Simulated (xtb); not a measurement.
# GFN-FF run of Si2H4ClF (SMILES F[SiH]([SiH3])Cl)

Aim: the energy change on altering one bond length of Si2H4ClF at GFN-FF, from 2 runs. 

Program for the calculation: xtb 6.7.1.

11 further runs of the same task are left out: 11 set aside as unsound or not needed.

## (1) The molecule

Si2H4ClF has 8 atoms, charge 0, and is taken as a singlet. As SMILES, `F[SiH]([SiH3])Cl`. The shape is that of a PBE0-D4/def2-TZVP optimisation.

Bond lengths: F1–Si2 1.597 Å, Si2–Si3 2.339 Å, Si2–Cl4 2.049 Å, Si2–H5 1.481 Å, Si3–H6 1.487 Å, Si3–H7 1.486 Å, Si3–H8 1.485 Å. Some angles: F1–Si2–Si3 109.8°, F1–Si2–Cl4 107.9°, Si3–Si2–Cl4 109.0°, F1–Si2–H5 107.2°, Si3–Si2–H5 115.4°, Cl4–Si2–H5 107.3°, Si2–Si3–H6 110.0°, Si2–Si3–H7 108.3°, Si2–Si3–H8 109.2°, H6–Si3–H7 109.5°.

## (2) Energy and gradient at GFN-FF

File .CHRG:

```
0
```

File .UHF:

```
0
```

File mol.xyz:

```xyz
8
ClFH4Si2
F     -1.329000     1.796800     0.161200
Si    -0.382900     0.812800    -0.667700
Si     0.539000    -0.793000     0.761300
Cl    -1.534100    -0.130100    -2.075900
H      0.596600     1.655400    -1.392300
H      1.355700    -0.131100     1.812300
H      1.403500    -1.693800    -0.044400
H     -0.556600    -1.574100     1.389600
```

The run is started by

```
$ xtb mol.xyz --gff --grad | tee out.txt
```

Standard output (excerpt; [...] marks lines left out):

```text
* xtb version 6.7.1
[...]
         ::                     SUMMARY                     ::
         :::::::::::::::::::::::::::::::::::::::::::::::::::::
         :: total energy              -0.643565697020 Eh    ::
         :: gradient norm              0.027530619535 Eh/a0 ::
         ::.................................................::
         :: bond energy               -0.655679359256 Eh    ::
         :: angle energy               0.021022038297 Eh    ::
         :: torsion energy             0.000000040770 Eh    ::
         :: repulsion energy           0.031532880405 Eh    ::
         :: electrostat energy        -0.036419783251 Eh    ::
         :: dispersion energy         -0.003997458964 Eh    ::
         :: HB energy                  0.000000000000 Eh    ::
         :: XB energy                  0.000000000000 Eh    ::
         :: bonded atm energy         -0.000024055022 Eh    ::
         :: external energy            0.000000000000 Eh    ::
         :: add. restraining           0.000000000000 Eh    ::
         :: total charge              -0.000000000000 e     ::
[...]
molecular dipole:
                 x           y           z       tot (Debye)
 q only:        1.242      -0.787       0.361       3.848
           -------------------------------------------------
          | TOTAL ENERGY               -0.643565697020 Eh   |
          | GRADIENT NORM               0.027530619535 Eh/α |
           -------------------------------------------------
########################################################################
[WARNING] Runtime exception occurred
-1- gfnff_setup: Could not read topology file.
########################################################################
[...]
```

Standard error:

```text
normal termination of xtb
```

Wall time 0.026 s (1 thread of Intel Xeon Platinum 8488C (Sapphire Rapids), shared host).

## (3) The distorted shape at the same level

File coord:

```
$coord angs
    -1.4759460     1.6703920     0.2699050  F
    -0.5298460     0.6863920    -0.5589950  Si
     0.3920540    -0.9194080     0.8700050  Si
    -1.6810460    -0.2565080    -1.9671950  Cl
     0.5966000     1.6554000    -1.3923000  H
     1.2087540    -0.2575080     1.9210050  H
     1.2565540    -1.8202080     0.0643050  H
    -0.7035460    -1.7005080     1.4983050  H
$end
```

The run is started by

```
$ xtb coord --grad --chrg 0 -u 0 --gff > coord.out 2> xtb.err
```

Standard output (excerpt; [...] marks lines left out):

```text
* xtb version 6.7.1
[...]
         ::                     SUMMARY                     ::
         :::::::::::::::::::::::::::::::::::::::::::::::::::::
         :: total energy              -0.627845543133 Eh    ::
         :: gradient norm              0.096785095884 Eh/a0 ::
         ::.................................................::
         :: bond energy               -0.635840869984 Eh    ::
         :: angle energy               0.019249488141 Eh    ::
         :: torsion energy             0.000000038573 Eh    ::
         :: repulsion energy           0.029217519954 Eh    ::
         :: electrostat energy        -0.036352728329 Eh    ::
         :: dispersion energy         -0.004094971896 Eh    ::
         :: HB energy                  0.000000000000 Eh    ::
         :: XB energy                  0.000000000000 Eh    ::
         :: bonded atm energy         -0.000024019592 Eh    ::
         :: external energy            0.000000000000 Eh    ::
         :: add. restraining           0.000000000000 Eh    ::
         :: total charge              -0.000000000000 e     ::
[...]
molecular dipole:
                 x           y           z       tot (Debye)
 q only:        1.269      -0.751       0.335       3.843
           -------------------------------------------------
          | TOTAL ENERGY               -0.627845543133 Eh   |
          | GRADIENT NORM               0.096785095884 Eh/α |
           -------------------------------------------------
########################################################################
[WARNING] Runtime exception occurred
-1- gfnff_setup: Could not read topology file.
########################################################################
[...]
```

Standard error:

```text
normal termination of xtb
```

Wall time 0.026 s (1 thread of Intel Xeon Platinum 8488C (Sapphire Rapids), shared host).

## (4) Outcome

Level: GFN-FF.

| quantity | value |
| --- | --- |
| first shape: steric energy (arbitrary zero) | -0.64357 Eh |
| first shape: dipole moment (from atomic charges) | 3.85 D |
| first shape: dispersion energy | -10.50 kJ/mol |
| first shape: largest force on an atom | 0.973 eV/Å |
| distorted shape: steric energy (arbitrary zero) | -0.62785 Eh |
| distorted shape: dipole moment (from atomic charges) | 3.84 D |
| distorted shape: dispersion energy | -10.75 kJ/mol |
| distorted shape: largest force on an atom | 3.516 eV/Å |
| energy change with the Si2–H5 bond stretched from 1.481 to 1.704 Å | 0.428 eV |

In words: With the Si2–H5 bond stretched from 1.481 to 1.704 Å the energy rises by 0.43 eV (9.9 kcal/mol). The first shape isn't relaxed at this level, so the change isn't measured from a minimum. The largest force (first shape) is 0.97 eV/Å: the shape isn't a stationary point for this species at this level.
